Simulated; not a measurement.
# W (hcp): from the first guess to the electronic structure, part 2 of 3

Aim: bring W (hcp) to zero pressure, then compute its bands, density of states and charges.

unnamed code; DFT HSE06, scalar-relativistic, plane waves, PAW (the target; the first runs use scalar-relativistic PBE).

**4. Next volume: 15.995 Å³/atom, shape and atoms relaxed**

This is W in the hcp structure; at room conditions it is bcc.

File input.yaml:

```yaml
crystal:
  lattice:
    - [2.7434200185, 0.0, 0.0]
    - [-1.3717100092, 2.3758714293, 0.0]
    - [0.0, 0.0, 4.9078626248]
  atoms:
    - { symbol: W, position: [0.3333333333, 0.6666666667, 0.75] }
    - { symbol: W, position: [0.6666666667, 0.3333333333, 0.25] }
basis:
  ecutwfc: 420
  ecutrho_ratio: 4
kpoints:
  mp_grid: { grid: [8, 8, 4] }
hamiltonian:
  xc: hse06
scf:
  occupations: { method: gaussian, width: 0.05 }
output:
  forces: true
  stress: true
  eigenvalues: true
relax:
  f_tol: 0.01
  max_steps: 40
  cell: { stress_tol: 0.1, fix: [volume] }
```

Log:

```text
Warning: RAYON_NUM_THREADS=4 ignored (pool sized by the plan → 4); use --threads N
Engine: dft, aarch64-unknown-linux-gnu
Pseudopotentials: kind: paw
Pseudopotential: W, paw, valence charge 14, recommended cutoff 420 eV (normal), W.paw
Functional definition: HSE06
  parameter a = 0.25
  parameter omega = 0.11/bohr
  exchange = pbe_x - a*pbe_x_sr(omega) + a*exact_x_sr(omega)
  correlation = pbe_c
Crystal: 2 atoms, lattice volume = 31.990 Å³
Basis set: ecut = 420 eV, 647 PW (Γ), exchange–correlation on 40×40×72 points (8 copies of the dense FFT grid, shifted against one another)
Bands: 18, of which v1, the nominal top of the filled ones, is band 14 counted from 1 (13 counted from 0)
Symmetry: 24 space group operations
Space group: P63/mmc (ITA 194), of the structure as read, at distance tolerance 3.2e-5 Å
k-points: 30 of 256
Non-local potential: W, projectors of the file, l = 0: 3, l = 1: 2, l = 2: 2, l = 3: 1
PAW form: soft (Blöchl's): semilocal exchange-correlation on the pseudo side does not see the compensation charge
PAW frozen core: W, regenerated for the run's functional, and the local potential with it (the file was generated under x = pbe(κ = 0.804, μ = 0.2195149727645171), c = pbe(β = 0.06672455060314922))
PAW one-centre angular grid: W, 590 points (default); XC on 64 Gauss nodes
Initial density: superposition of atomic densities (neutral atoms: chi_scale 0, normalization atom), corrected by the library's trained network
Initial wavefunctions: pseudopotential atomic-orbital guess
Functional: x = pbe(κ = 0.804, μ = 0.2195149727645171), c = pbe(β = 0.06672455060314922), warm-up for x = pbe(κ = 0.804, μ = 0.2195149727645171) + 0.25 (exact − pbe) at short range (hse, ω = 0.20786987370883472 Å⁻¹), c = pbe(β = 0.06672455060314922); HSE06 as pw.x's `hse` composes it (authors' and Libxc's form: `xc: wpbeh`)
SCF iter   1: F=—  HF=-20768.611070 eV  |F-HF|=—  |Δ(HF+E_count)|=         —  Δρ=8.32e-3  dr2=1.29e-2  ethr=1.77e-3  ⟨swp⟩=4.8  Hψ=2003  notcnv=0
preconditioner: auto → Kerker (q_TF=auto, 2.668 Å⁻¹)  [metal: Δε(μ)=0.039 eV  Ē_g=5.473 eV  σ=0.050 eV  W_gap=0.38  n_scr=10 (ndim 8)  ℏωp=22.7 eV  f_vac=0.000  D(μ)=1.98/eV (n_scr^D=22)]
SCF iter   2: F=—  HF=-20768.609794 eV  |F-HF|=—  |Δ(HF+E_count)|=   1.28e-3  Δρ=5.08e-3  dr2=5.30e-3  ethr=4.60e-5  ⟨swp⟩=2.2  Hψ=1008  notcnv=0
iter 3 solved again at ethr=5.35e-7 eV; its pass at ethr=1.89e-5 eV (dr2=1.50e-4 eV) is discarded
SCF iter   3: F=—  HF=-20768.608663 eV  |F-HF|=—  |Δ(HF+E_count)|=   1.13e-3  Δρ=7.31e-4  dr2=1.51e-4  ethr=5.35e-7  ⟨swp⟩=3.1  Hψ=2049  notcnv=0
SCF iter   4: F=—  HF=-20768.608625 eV  |F-HF|=—  |Δ(HF+E_count)|=   3.79e-5  Δρ=9.07e-5  dr2=1.37e-6  ethr=5.35e-7  ⟨swp⟩=3.0  Hψ=1163  notcnv=0
SCF iter   5: F=—  HF=-20768.608625 eV  |F-HF|=—  |Δ(HF+E_count)|=   3.03e-7  Δρ=2.28e-5  dr2=8.58e-8  ethr=4.90e-9  ⟨swp⟩=3.4  Hψ=1411  notcnv=0
SCF iter   6: F=—  HF=-20768.608626 eV  |F-HF|=—  |Δ(HF+E_count)|=   2.24e-8  Δρ=2.57e-6  dr2=1.15e-9  ethr=3.06e-10  ⟨swp⟩=3.1  Hψ=1083  notcnv=0
SCF iter   7: F=-20768.608626 eV  HF=-20768.608626 eV  |F-HF|=1.46e-11  |Δ(HF+E_count)|=  5.24e-10  Δρ=3.37e-7  dr2=2.28e-11  ethr=4.11e-12  ⟨swp⟩=3.8  Hψ=1210  notcnv=0
SCF 1 converged in 7 iterations: F = -20768.608626 eV  dr2 = 2.28e-11
Initial density: handed on by an earlier stage of this run
Initial wavefunctions: those handed on with the density
Functional: x = pbe(κ = 0.804, μ = 0.2195149727645171) + 0.25 (exact − pbe) at short range (hse, ω = 0.20786987370883472 Å⁻¹), c = pbe(β = 0.06672455060314922); HSE06 as pw.x's `hse` composes it (authors' and Libxc's form: `xc: wpbeh`)
Exchange kernel: α = 0.2500, screened, ω = 0.2079 Å⁻¹, Wigner–Seitz truncation, v(0) = 1045.7662 eV·Å³, q-mesh 8×8×4, nearest image of the exchange supercell L = 19.63 Å, pair-density grid 15×15×24, without the augmentation charges, whose exchange is taken in its separable form by FFT convolution over the k-point mesh (sized by the pseudopotential files, 16×16×36 at the most), smooth part of the exact exchange by density-matrix convolution
Frozen-core exchange: fock
iter 1 solved again at ethr=1.10e-4 eV; its pass at ethr=1.00e-1 eV (dr2=3.09e-2 eV) is discarded
SCF iter   1: F=—  HF=-20770.176932 eV  |F-HF|=—  |Δ(HF+E_count)|=         —  Δρ=1.04e-2  dr2=4.18e-2  ethr=1.10e-4  ⟨swp⟩=3.4  Hψ=2320  notcnv=0
preconditioner: auto → Kerker (q_TF=auto, 2.668 Å⁻¹)  [metal: Δε(μ)=0.028 eV  Ē_g=6.422 eV  σ=0.050 eV  W_gap=0.31  n_scr=10 (ndim 8)  ℏωp=22.7 eV  f_vac=0.000  D(μ)=2.45/eV (n_scr^D=34)]
SCF iter   2: F=—  HF=-20770.189687 eV  |F-HF|=—  |Δ(HF+E_count)|=   1.28e-2  Δρ=7.37e-3  dr2=1.86e-2  ethr=1.10e-4  ⟨swp⟩=2.0  Hψ=1061  notcnv=0
SCF iter   3: F=—  HF=-20770.185208 eV  |F-HF|=—  |Δ(HF+E_count)|=   4.48e-3  Δρ=1.63e-3  dr2=5.16e-4  ethr=5.73e-5  ⟨swp⟩=3.3  Hψ=1462  notcnv=0
SCF iter   4: F=—  HF=-20770.185293 eV  |F-HF|=—  |Δ(HF+E_count)|=   8.47e-5  Δρ=6.02e-4  dr2=8.92e-5  ethr=1.47e-6  ⟨swp⟩=3.2  Hψ=1174  notcnv=0
SCF iter   5: F=-20770.185288 eV  HF=-20770.185290 eV  |F-HF|=2.40e-6  |Δ(HF+E_count)|=   2.59e-6  Δρ=1.51e-4  dr2=4.97e-6  ethr=2.65e-7  ⟨swp⟩=3.5  Hψ=1198  notcnv=0
SCF 2 stopped early in 5 iterations: F = -20770.185288 eV  dr2 = 4.97e-6
hybrid outer 1: dexx = +3.416e-2 eV, tail = 3.70e-5 eV
Exchange kernel: α = 0.2500, screened, ω = 0.2079 Å⁻¹, Wigner–Seitz truncation, v(0) = 1045.7662 eV·Å³, q-mesh 8×8×4, nearest image of the exchange supercell L = 19.63 Å, pair-density grid 15×15×24, without the augmentation charges, whose exchange is taken in its separable form by FFT convolution over the k-point mesh (sized by the pseudopotential files, 16×16×36 at the most), smooth part of the exact exchange by density-matrix convolution
Frozen-core exchange: fock
SCF iter   1: F=—  HF=-20770.185169 eV  |F-HF|=—  |Δ(HF+E_count)|=         —  Δρ=1.06e-4  dr2=1.95e-6  ethr=6.60e-7  ⟨swp⟩=4.3  Hψ=1352  notcnv=0
preconditioner: auto → Kerker (q_TF=auto, 2.668 Å⁻¹)  [metal: Δε(μ)=0.045 eV  Ē_g=6.405 eV  σ=0.050 eV  W_gap=0.46  n_scr=10 (ndim 8)  ℏωp=22.7 eV  f_vac=0.000  D(μ)=1.37/eV (n_scr^D=10)]
SCF iter   2: F=—  HF=-20770.185169 eV  |F-HF|=—  |Δ(HF+E_count)|=   2.64e-7  Δρ=7.12e-5  dr2=8.32e-7  ethr=6.70e-9  ⟨swp⟩=3.5  Hψ=1271  notcnv=0
SCF iter   3: F=—  HF=-20770.185169 eV  |F-HF|=—  |Δ(HF+E_count)|=   3.18e-7  Δρ=1.35e-5  dr2=5.32e-8  ethr=2.93e-9  ⟨swp⟩=3.5  Hψ=1405  notcnv=0
SCF iter   4: F=—  HF=-20770.185169 eV  |F-HF|=—  |Δ(HF+E_count)|=   3.46e-9  Δρ=3.50e-6  dr2=2.39e-9  ethr=1.60e-10  ⟨swp⟩=3.6  Hψ=1195  notcnv=0
SCF iter   5: F=—  HF=-20770.185169 eV  |F-HF|=—  |Δ(HF+E_count)|=   1.00e-9  Δρ=1.39e-6  dr2=5.73e-10  ethr=5.84e-12  ⟨swp⟩=3.2  Hψ=1117  notcnv=0
SCF iter   6: F=-20770.185169 eV  HF=-20770.185169 eV  |F-HF|=2.18e-11  |Δ(HF+E_count)|=  1.31e-10  Δρ=3.04e-7  dr2=3.18e-11  ethr=1.76e-12  ⟨swp⟩=3.2  Hψ=1132  notcnv=0
SCF 3 converged in 6 iterations: F = -20770.185169 eV  dr2 = 3.18e-11
  Residual-converged pass: ⟨swp⟩=3.0  Hψ=1298  notcnv=0  max |occ|·‖R‖ = 1.9e-7 eV (tolerance 1.9e-7 eV)  dr2=3.26e-11  dr2_onsite=7.96e-13  max |Δocc| = 2.9e-11
hybrid outer 2: dexx = +9.161e-7 eV, tail = 1.07e-8 eV, Δε = 1.83e-3 eV (about 3.76e-5 eV left of the loop's levels)
Exchange kernel: α = 0.2500, screened, ω = 0.2079 Å⁻¹, Wigner–Seitz truncation, v(0) = 1045.7662 eV·Å³, q-mesh 8×8×4, nearest image of the exchange supercell L = 19.63 Å, pair-density grid 15×15×24, without the augmentation charges, whose exchange is taken in its separable form by FFT convolution over the k-point mesh (sized by the pseudopotential files, 16×16×36 at the most), smooth part of the exact exchange by density-matrix convolution
Frozen-core exchange: fock
SCF iter   1: F=—  HF=-20770.185169 eV  |F-HF|=—  |Δ(HF+E_count)|=         —  Δρ=2.62e-6  dr2=7.59e-10  ethr=1.90e-10  ⟨swp⟩=5.5  Hψ=1595  notcnv=0
SCF iter   2: F=—  HF=-20770.185169 eV  |F-HF|=—  |Δ(HF+E_count)|=  8.69e-10  Δρ=2.04e-6  dr2=4.40e-10  ethr=1.94e-12  ⟨swp⟩=3.8  Hψ=1191  notcnv=0
SCF iter   3: F=-20770.185169 eV  HF=-20770.185169 eV  |F-HF|=7.28e-12  |Δ(HF+E_count)|=  8.37e-11  Δρ=2.55e-7  dr2=3.12e-11  ethr=1.43e-12  ⟨swp⟩=3.4  Hψ=1118  notcnv=0
SCF 4 converged in 3 iterations: F = -20770.185169 eV  dr2 = 3.12e-11
  Residual-converged pass: ⟨swp⟩=3.0  Hψ=1278  notcnv=0  max |occ|·‖R‖ = 1.8e-7 eV (tolerance 1.9e-7 eV)  dr2=3.15e-11  dr2_onsite=2.56e-13  max |Δocc| = 9.4e-13
hybrid outer 3: dexx = +1.990e-9 eV, tail = 7.09e-11 eV, Δε = 5.83e-5 eV (about 4.81e-6 eV left of the loop's levels), ΔF = 2.78e-17 eV/Å (tail 8.97e-18)
relax step   1: F+E_penalty+E_count = -20770.18516901 eV  Δ(F+E_penalty+E_count) = +0.000e0 eV  max|allowed force component| = 3.701e-17 eV/Å  Δτ_max = 0.0000 Å  P = +4.631 GPa  Ω = 31.990 Å³  fix = [volume]  reactions: volume +4.631 GPa  (21 SCF iters, accepted)
[... 29 lines left out ...]
relax step   2: F+E_penalty+E_count = -20770.12615746 eV  Δ(F+E_penalty+E_count) = +5.901e-2 eV  max|allowed force component| = 2.452e-16 eV/Å  Δτ_max = 0.0000 Å  P = +6.507 GPa  Ω = 31.990 Å³  energy of the carried Pulay correction = -1.070e-5 eV  fix = [volume]  (11 SCF iters, rejected (line search))
[... 29 lines left out ...]
relax step   3: F+E_penalty+E_count = -20770.19244533 eV  Δ(F+E_penalty+E_count) = -7.276e-3 eV  max|allowed force component| = 5.089e-17 eV/Å  Δτ_max = 0.0000 Å  P = +4.893 GPa  Ω = 31.990 Å³  energy of the carried Pulay correction = -2.640e-6 eV  fix = [volume]  reactions: volume +4.893 GPa  (11 SCF iters, accepted)
[... 18 lines left out ...]
relax step   4: F+E_penalty+E_count = -20770.19247159 eV  Δ(F+E_penalty+E_count) = -2.625e-5 eV  max|allowed force component| = 5.551e-17 eV/Å  Δτ_max = 0.0000 Å  P = +4.895 GPa  Ω = 31.990 Å³  fix = [volume]  reactions: volume +4.895 GPa  stress off target by 4.47e-3 GPa on what of the cell is left free  SCF on the basis re-selected at this cell (its energy is not comparable with the rows above)  (5 SCF iters)
basis re-selected at this cell: Δ(F+E_penalty+E_count) = -2.625e-5 eV, ΔP = +0.002 GPa vs the last step (what re-selecting the basis moved, of the pressure what is left beyond the Pulay correction that the steps carried, after the strain that the cell walked since its last selection, with what the two solves' SCF thresholds leave and, on support functions, any second-order correction that the steps lacked; it is no measure of the basis error at this ecutwfc). This SCF's stress stands 4.47e-3 GPa from its target on what of the cell is left free (relax.cell.stress_tol is 1.00e-1 GPa) and its largest allowed force component is 5.55e-17 eV/Å (relax.f_tol is 1.00e-2 eV/Å): within both
hybrid SCF converged: 2 outer / 5 inner (+0 warm-up), last move |dexx| = 1.06e-11 eV, tail = 2.92e-11 eV
Stability not checked: this state was not tested for a lower state beside it, because the functional holds exact exchange (a hybrid, or Hartree-Fock), whose exchange loop this test does not read (fock_operator; see scf.lower_state_search)
Free energy (F): -20770.192472 eV
Frozen-core exchange: fock
Harris-Foulkes:  -20770.192472 eV  (|F-HF|=1.09e-11)
Internal energy: -20770.190404 eV  (E = F + TS)
E sigma→0 (E₀):  -20770.191438 eV
Entropy (-TS):   -0.002068 eV (-1.034 meV/atom)
Fermi energy:    21.988136 eV
--- Per-component energies (eV) ---
  E_band       = -223.229843
  E_kinetic    = 898.726012
  E_local      = -1212.388932  (includes V_loc(G=0)·N_el)
  E_nonlocal   = 3.259768
  E_hartree    = 434.609278
  E_xc         = -424.471079
  E_vxc        = -378.696022  (∫ρ·V_xc dr)
  E_exx        = -80.853302  (= α·E_x^exact, valence–valence)
  E_paw        = -17153.420128  (= ΣΔE_a)
  E_vpaw       = -241.642463  (= ΣTr[D̂ρ^β])
  E_aug_tail   = -0.000116  (compensation charges beyond the density's cutoff)
  E_ewald      = -3229.806229
  E_core_change = -5.845677  (= ΣΔE_core)
  E_smearing   = -0.002068  (= −TS)
  E_closure    = -0.000000  (closes the sum)
  Σ components = -20770.192472   (vs F -20770.192472, Δ=0.00e0)
--- Forces (eV/Å), atoms counted from 1 ---
  atom   1  W     -0.00000000    -0.00000000     0.00000000
  atom   2  W     -0.00000000     0.00000000    -0.00000000
  max |Σ_I F_I| component: 3.70e-17 eV/Å
--- Stress (GPa, compression-positive) ---
        4.892812       0.000000       0.000000
        0.000000       4.892812      -0.000000
        0.000000      -0.000000       4.899524
  P = ⅓ Tr σ = 4.8950 GPa (48.950 kbar)
--- Band table (eV; the first three rows and the last of 30) ---
  k-point 0: bands = ["-55.7767", "-55.6873", "-19.2728", "-18.1337", "-17.8428", "-17.8428", "-17.7517", "-17.7517", "11.4423", "14.8417", "19.4828", "21.0160", "21.4899", "21.4899", "22.1122", "22.1122", "24.8455", "24.8455"]
  k-point 1: bands = ["-55.7637", "-55.7005", "-19.1150", "-18.3107", "-17.8294", "-17.8294", "-17.7649", "-17.7649", "12.0847", "14.6424", "19.2320", "19.9484", "21.4578", "21.4578", "21.9055", "21.9055", "25.3574", "25.3574"]
  k-point 2: bands = ["-55.7322", "-55.7322", "-18.7224", "-18.7224", "-17.7970", "-17.7970", "-17.7970", "-17.7970", "13.5798", "13.5798", "19.0119", "19.0119", "21.5728", "21.5728", "21.5728", "21.5728", "26.3820", "26.3820"]
  k-point 29: bands = ["-55.5711", "-55.5711", "-19.1173", "-19.1173", "-18.6921", "-18.6921", "-18.2823", "-18.2823", "17.2515", "17.2515", "18.8154", "18.8154", "20.1006", "20.1006", "23.0318", "23.0318", "27.0604", "27.0604"]
--- Relaxed structure (3 steps of the walk, 2 accepted, 1 SCFs on fresh bases) ---
  F+E_penalty+E_count = -20770.19247159 eV   max|allowed force component| = 5.551e-17 eV/Å   (the final SCF, on the basis selected at the relaxed cell)
  cell:  # Å, volume = 31.9895 Å³
    - [2.731427804914373, -2.874126615912519e-11, -2.3450334859052825e-30]
    - [-1.3657139024322957, 2.3654858676733834, 1.930164492935713e-19]
    - [2.9775815960488753e-34, 3.9871611139265077e-19, 4.951052739112521]
  atoms:
    - { symbol: W, position: [0.33333333333333326, 0.6666666666666665, 0.7500000000000001] }
    - { symbol: W, position: [0.6666666666666666, 0.33333333333333326, 0.25] }
```

Run time: 30 s. Hardware: 4 threads of an Arm CPU, shared host; peak memory 1.1 GiB.

Relaxation path:

```tsv
step	energy from step 1 (meV/atom)	largest force component (eV/Å)	pressure (GPa)	volume (Å³/atom)
1	0.0	0.000	4.63	15.995
2	29.5	0.000	6.51	15.995
3	-3.6	0.000	4.89	15.995
4	-3.7	0.000	4.90	15.995
```

Step 1 is the start. Step 2 was tried and not accepted. Step 4 repeats the geometry before it on a plane-wave basis chosen anew for the final cell, which leaves the energy as it was.

This gives: volume 15.995 Å³/atom, pressure 4.90 GPa, no gap.

**5. Next volume: 16.235 Å³/atom, shape and atoms relaxed**

input.yaml, as its differences from that of step 4:

```diff
@@ -2,5 +2,5 @@
   lattice:
-    - [2.7434200185, 0.0, 0.0]
-    - [-1.3717100092, 2.3758714293, 0.0]
-    - [0.0, 0.0, 4.9078626248]
+    - [2.7450435845, 0.0, 0.0]
+    - [-1.3725217922, 2.3772774786, 0.0]
+    - [0.0, 0.0, 4.9757330336]
   atoms:
```

Log, shortened:

```text
Warning: RAYON_NUM_THREADS=4 ignored (pool sized by the plan → 4); use --threads N
[...]
[... 3 set-up lines as earlier in the session ...]
[...]
Crystal: 2 atoms, lattice volume = 32.470 Å³
Basis set: ecut = 420 eV, 659 PW (Γ), exchange–correlation on 40×40×72 points (8 copies of the dense FFT grid, shifted against one another)
[...]
--- Relaxed structure (3 steps of the walk, 2 accepted, 1 SCFs on fresh bases) ---
  F+E_penalty+E_count = -20770.20027889 eV   max|allowed force component| = 2.776e-17 eV/Å   (the final SCF, on the basis selected at the relaxed cell)
  cell:  # Å, volume = 32.4703 Å³
    - [2.744167640006742, -2.8858261540052756e-11, 0.0]
    - [-1.3720838199783787, 2.3765188885034574, 0.0]
    - [0.0, 0.0, 4.978910070815069]
  atoms:
    - { symbol: W, position: [0.3333333333333333, 0.6666666666666667, 0.75] }
    - { symbol: W, position: [0.6666666666666666, 0.3333333333333334, 0.25] }
```

Wall time 29 s (4 threads of an Arm CPU, shared host); peak memory 1.1 GiB.

How the relaxation went:

```tsv
step	energy from step 1 (meV/atom)	largest force component (eV/Å)	pressure (GPa)	volume (Å³/atom)
1	0.0	0.000	0.29	16.235
2	0.2	0.000	0.42	16.235
3	0.0	0.000	0.32	16.235
4	0.0	0.000	0.32	16.235
```

Step 1 is the start. Step 2 was tried and not accepted. Step 4 repeats the geometry before it on a plane-wave basis chosen anew for the final cell, which leaves the energy as it was. The run keeps the 24 symmetry operations that it found, so it can't reach a distortion that breaks them.

Read off: volume 16.235 Å³/atom, pressure 0.32 GPa, metallic.

**6. Stepping to 16.253 Å³/atom, shape and atoms relaxed**

input.yaml, as its differences from that of step 5:

```diff
@@ -2,5 +2,5 @@
   lattice:
-    - [2.7450435845, 0.0, 0.0]
-    - [-1.3725217922, 2.3772774786, 0.0]
-    - [0.0, 0.0, 4.9757330336]
+    - [2.7451535182, 0.0, 0.0]
+    - [-1.3725767591, 2.3773726841, 0.0]
+    - [0.0, 0.0, 4.9806988096]
   atoms:
```

Log, shortened:

```text
Warning: RAYON_NUM_THREADS=4 ignored (pool sized by the plan → 4); use --threads N
[...]
[... 3 set-up lines as earlier in the session ...]
[...]
Crystal: 2 atoms, lattice volume = 32.505 Å³
Basis set: ecut = 420 eV, 659 PW (Γ), exchange–correlation on 40×40×72 points (8 copies of the dense FFT grid, shifted against one another)
[...]
--- Relaxed structure (1 steps of the walk, 1 accepted, 1 SCFs on fresh bases) ---
  F+E_penalty+E_count = -20770.20030067 eV   max|allowed force component| = 6.014e-17 eV/Å   (the final SCF, on the basis selected at the relaxed cell)
  cell:  # Å, volume = 32.5053 Å³
    - [2.745153518229198, 0.0, 0.0]
    - [-1.372576759114599, 2.3773726840747136, 0.0]
    - [0.0, 0.0, 4.9806988096]
  atoms:
    - { symbol: W, position: [0.3333333333333333, 0.6666666666666666, 0.75] }
    - { symbol: W, position: [0.6666666666666665, 0.3333333333333333, 0.25] }
```

It took 16 s on 4 threads of an Arm CPU, shared host; peak memory 1.1 GiB.

Relaxation path:

```tsv
step	energy from step 1 (meV/atom)	largest force component (eV/Å)	pressure (GPa)	volume (Å³/atom)
1	0.0	0.000	-0.01	16.253
2	0.0	0.000	-0.01	16.253
```

Step 1 is the start. Step 2 repeats the geometry before it on a plane-wave basis chosen anew for the final cell, which leaves the energy as it was. The run keeps the 24 symmetry operations that it found, so it can't reach a distortion that breaks them.

Read off: volume 16.253 Å³/atom, pressure -0.01 GPa, a metal on this mesh.

**7. Pressure against volume so far**

```tsv
step	level	mesh	relaxed	volume (Å³/atom)	pressure (GPa)
2	PBE	8×8×4	all	16.461	0.01
3	HSE06	8×8×4	nothing	16.461	-4.25
4	HSE06	8×8×4	shape, atoms	15.995	4.90
5	HSE06	8×8×4	shape, atoms	16.235	0.32
6	HSE06	8×8×4	shape, atoms	16.253	-0.01
```

How the cell compares, before and after:

| cell as typed | before | after | change |
| --- | --- | --- | --- |
| a (Å) | 2.815 | 2.745 | -2.5 % |
| b (Å) | 2.815 | 2.745 | -2.5 % |
| c (Å) | 4.598 | 4.981 | +8.3 % |
| volume (Å³/atom) | 15.777 | 16.253 | +3.0 % |
| shortest distance (Å) | 2.815 | 2.745 | -2.5 % |
| space group | P6_3/mmc | P6_3/mmc | same |

(Part 2 of 3 ends here.)
